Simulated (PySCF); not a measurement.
**SnH2Cl (SMILES [Cl][SnH2]): levels of theory compared**

We compute a comparison of 3 runs (CASCI(7,7)/SBKJC, NEVPT2(3,3)/def2-TZVP) of SnH2Cl. 

The results are computed with PySCF 2.14.0.

7 further runs of the same task are left out: 3 for a faulty analytic Hessian, 3 for a known fault of the program, 1 set aside as unsound or not needed.

### Step 1. The molecule

SnH2Cl has 4 atoms, charge 0, and is taken as a doublet. As SMILES, `[Cl][SnH2]`. The shape is that of a PBE0-D4/def2-TZVP optimisation.

Bond lengths: Cl1–Sn2 2.343 Å, Sn2–H3 1.723 Å, Sn2–H4 1.723 Å. Angles: Cl1–Sn2–H3 105.0°, Cl1–Sn2–H4 105.0°, H3–Sn2–H4 111.9°.

### Step 2. A single-point energy at CASCI(7,7)/SBKJC (core potential) (run 1)

input.py

```python
from pyscf import gto, scf, mcscf

molecule = gto.M(
    atom='Cl -1.882600 0.398400 -0.585000; Sn 0.380000 -0.179600 -0.397100; H 0.412500 -1.500000 0.709600; H 1.145500 1.221000 0.252100',
    max_memory=1860,
    basis='sbkjc',
    spin=1,
    symmetry=True,
    ecp={'Cl': 'sbkjc', 'Sn': 'sbkjc'},
    verbose=4,
)

mf = scf.ROHF(molecule)
mf.kernel()
if not mf.converged:
    mf = mf.newton().run(mf.mo_coeff, mf.mo_occ)

cas = mcscf.CASCI(mf, 7, 7)
cas.fix_spin_(ss=0.75)
cas.natorb = True
cas.kernel()
energy = cas.e_tot
print('Final energy', energy)
```

The run is started by

```sh
$ OMP_NUM_THREADS=1 python input.py
```

Output:

```text
PySCF version 2.14.0

[... 60 lines left out ...]
converged SCF energy = -19.1005720023439
[... 5 lines left out ...]
sorting_mo_energy = False
[... 12 lines left out ...]
Natural orbital (expansion on meta-Lowdin AOs) in CAS space
[... 19 lines left out ...]
CASCI converged
[... 1 line left out ...]
Final energy -19.104133212569316
```

It took 0.66 s on 1 thread of Intel Xeon 6975P-C (Granite Rapids), shared host; peak memory 0.13 GiB.

### Step 3. A single-point energy at NEVPT2(3,3)/def2-TZVP (core potential) (run 2)

input.py

```python
import numpy
from pyscf import gto, scf, mcscf, mrpt

molecule = gto.Mole()
molecule.atom = [
    ('Cl', (-1.882600, 0.398400, -0.585000)),
    ('Sn', (0.380000, -0.179600, -0.397100)),
    ('H', (0.412500, -1.500000, 0.709600)),
    ('H', (1.145500, 1.221000, 0.252100)),
]
molecule.ecp = {'Sn': 'def2-svp'}
molecule.verbose = 4
molecule.basis = 'def2-tzvp'
molecule.max_memory = 1860
molecule.spin = 1
molecule.build()

mf = molecule.ROHF()
mf.max_cycle = 100
mf.kernel()
if not mf.converged:
    mf = mf.newton().run(mf.mo_coeff, mf.mo_occ)

uhf = scf.addons.convert_to_uhf(mf)
uhf.kernel(uhf.make_rdm1(uhf.stability()[0], uhf.mo_occ))
noons, natorbs = mcscf.addons.make_natural_orbitals(uhf)
print('natural occupations', numpy.round(noons[:40], 4))
cas = mcscf.CASSCF(mf, 3, 3)
cas.fix_spin_(ss=0.75)
cas.natorb = True
cas.kernel(natorbs)
e_pt2 = mrpt.NEVPT(cas).kernel()
e_final = cas.e_tot + e_pt2
print('Final energy', e_final)
```

The run is started by

```sh
$ OMP_NUM_THREADS=1 python input.py
```

Output:

```text
PySCF version 2.14.0

[... 123 lines left out ...]
converged SCF energy = -674.040851216612  <S^2> = 0.75584097  2S+1 = 2.0058325
[... 63 lines left out ...]
1-step CASSCF converged in   9 macro (183 JK  31 micro) steps
[... 4 lines left out ...]
WARN: Weak orthogonality for localized orbitals 1.4571205741513834e-09
[... 20 lines left out ...]
Natural orbital (expansion on meta-Lowdin AOs) in CAS space
[... 1 line left out ...]
WARN: Weak orthogonality for localized orbitals 1.4571205741513834e-09

               #1        #2        #3
0 Cl 1s          0.00010  -0.00007   0.00000
0 Cl 2s         -0.00050   0.00022   0.00020
0 Cl 3s         -0.04965   0.06621  -0.03606
[... 95 lines of this table left out ...]
3 H 2pz         -0.02250  -0.00934  -0.04931
<CAS-nat-orb|mo-hf>  20     16      -0.48369911
<CAS-nat-orb|mo-hf>  20     17       0.59708356
<CAS-nat-orb|mo-hf>  20     20      -0.52443704
<CAS-nat-orb|mo-hf>  21     21      -0.99983104
<CAS-nat-orb|mo-hf>  22     24      -0.46045490
<CAS-nat-orb|mo-hf>  22     34       0.40068989
Sr    (-1)',   E = -0.00161830327164
Si    (+1)',   E = -0.00024223609785
Sijrs (0)  ,   E = -0.54200987169550
Sijr  (+1) ,   E = -0.01838052899519
Srsi  (-1) ,   E = -0.05381068615356
Srs   (-2) ,   E = -0.01245196539969
Sij   (+2) ,   E = -0.00032528521085
Sir   (0)' ,   E = -0.00941008960117
Nevpt2 Energy = -0.638248966425453
Final energy -674.6928600267721
```

Run time: 32 s. Hardware: 1 thread of Intel Xeon 6975P-C (Granite Rapids), shared host; peak memory 0.29 GiB.

### Step 4. A single-point energy at NEVPT2(3,3)/def2-TZVP (density fitting, core potential) (run 3)

run.py

```python
import numpy
from pyscf import gto, scf, mcscf, mrpt

molecule = gto.Mole()
molecule.atom = [
    ('Cl', (-1.882600, 0.398400, -0.585000)),
    ('Sn', (0.380000, -0.179600, -0.397100)),
    ('H', (0.412500, -1.500000, 0.709600)),
    ('H', (1.145500, 1.221000, 0.252100)),
]
molecule.basis = 'def2-tzvp'
molecule.verbose = 4
molecule.max_memory = 1860
molecule.ecp = {'Sn': 'def2-svp'}
molecule.spin = 1
molecule.build()

myscf = scf.ROHF(molecule)
myscf = myscf.density_fit()
myscf.max_cycle = 100
myscf.kernel()
if not myscf.converged:
    myscf = myscf.newton().run(myscf.mo_coeff, myscf.mo_occ)

uhf = scf.addons.convert_to_uhf(myscf)
uhf.kernel(uhf.make_rdm1(uhf.stability()[0], uhf.mo_occ))
noons, natorbs = mcscf.addons.make_natural_orbitals(uhf)
print('natural occupations', numpy.round(noons[:40], 4))
cas = mcscf.CASSCF(myscf, 3, 3)
cas.fix_spin_(ss=0.75)
cas.natorb = True
cas.kernel(natorbs)
e_pt2 = mrpt.NEVPT(cas).kernel()
e_tot = cas.e_tot + e_pt2
print('Final energy', e_tot)
```

The run is started by

```sh
$ OMP_NUM_THREADS=1 python run.py
```

Output:

```text
PySCF version 2.14.0

[... 123 lines left out ...]
converged SCF energy = -674.040769069857  <S^2> = 0.75583792  2S+1 = 2.0058294
[... 64 lines left out ...]
1-step CASSCF converged in   9 macro (196 JK  33 micro) steps
[... 4 lines left out ...]
WARN: Weak orthogonality for localized orbitals 1.4571205741513834e-09
[... 20 lines left out ...]
Natural orbital (expansion on meta-Lowdin AOs) in CAS space
[... 1 line left out ...]
WARN: Weak orthogonality for localized orbitals 1.4571205741513834e-09

               #1        #2        #3
0 Cl 1s          0.00006  -0.00007   0.00002
0 Cl 2s         -0.00027   0.00022   0.00007
0 Cl 3s         -0.04920   0.06622  -0.03623
[... 95 lines of this table left out ...]
3 H 2pz          0.03301  -0.00859   0.05199
<CAS-nat-orb|mo-hf>  20     16      -0.48376154
<CAS-nat-orb|mo-hf>  20     17      -0.59713244
<CAS-nat-orb|mo-hf>  20     20       0.52437788
<CAS-nat-orb|mo-hf>  21     21      -0.99983139
<CAS-nat-orb|mo-hf>  22     24      -0.46028864
<CAS-nat-orb|mo-hf>  22     34       0.40066399
Using density fitting integrals for NEVPT2
Sr    (-1)',   E = -0.00161808610712
Si    (+1)',   E = -0.00024194709162
Sijrs (0)  ,   E = -0.54188636082343
Sijr  (+1) ,   E = -0.01837128454248
Srsi  (-1) ,   E = -0.05379004756007
Srs   (-2) ,   E = -0.01235709498220
Sij   (+2) ,   E = -0.00032471626157
Sir   (0)' ,   E = -0.00940832097573
Nevpt2 Energy = -0.637997858344228
Final energy -674.6925304814506
```

Run time: 44 s. Hardware: 1 thread of Intel Xeon 6975P-C (Granite Rapids), shared host; peak memory 0.21 GiB.

### Step 5. Overview of the runs

```csv
run,level,core potential,iteration cap,energy (Eh),dipole moment (D) of the reference,wall time
1,"CASCI(7,7)/SBKJC (core potential)",sbkjc,50,-19.104133,4.11,0.66 s
2,"NEVPT2(3,3)/def2-TZVP (core potential)",def2-svp,100,-674.692860,2.78,32 s
3,"NEVPT2(3,3)/def2-TZVP (density fitting, core potential)",def2-svp,100,-674.692530,2.79,44 s
```

### Step 6. Results

| quantity | value |
| --- | --- |
| run 3: total energy | -674.69253 Eh |
| run 3: dipole moment (Hartree–Fock density) | 2.79 D |

All runs together took 76 s, the longest 44 s.
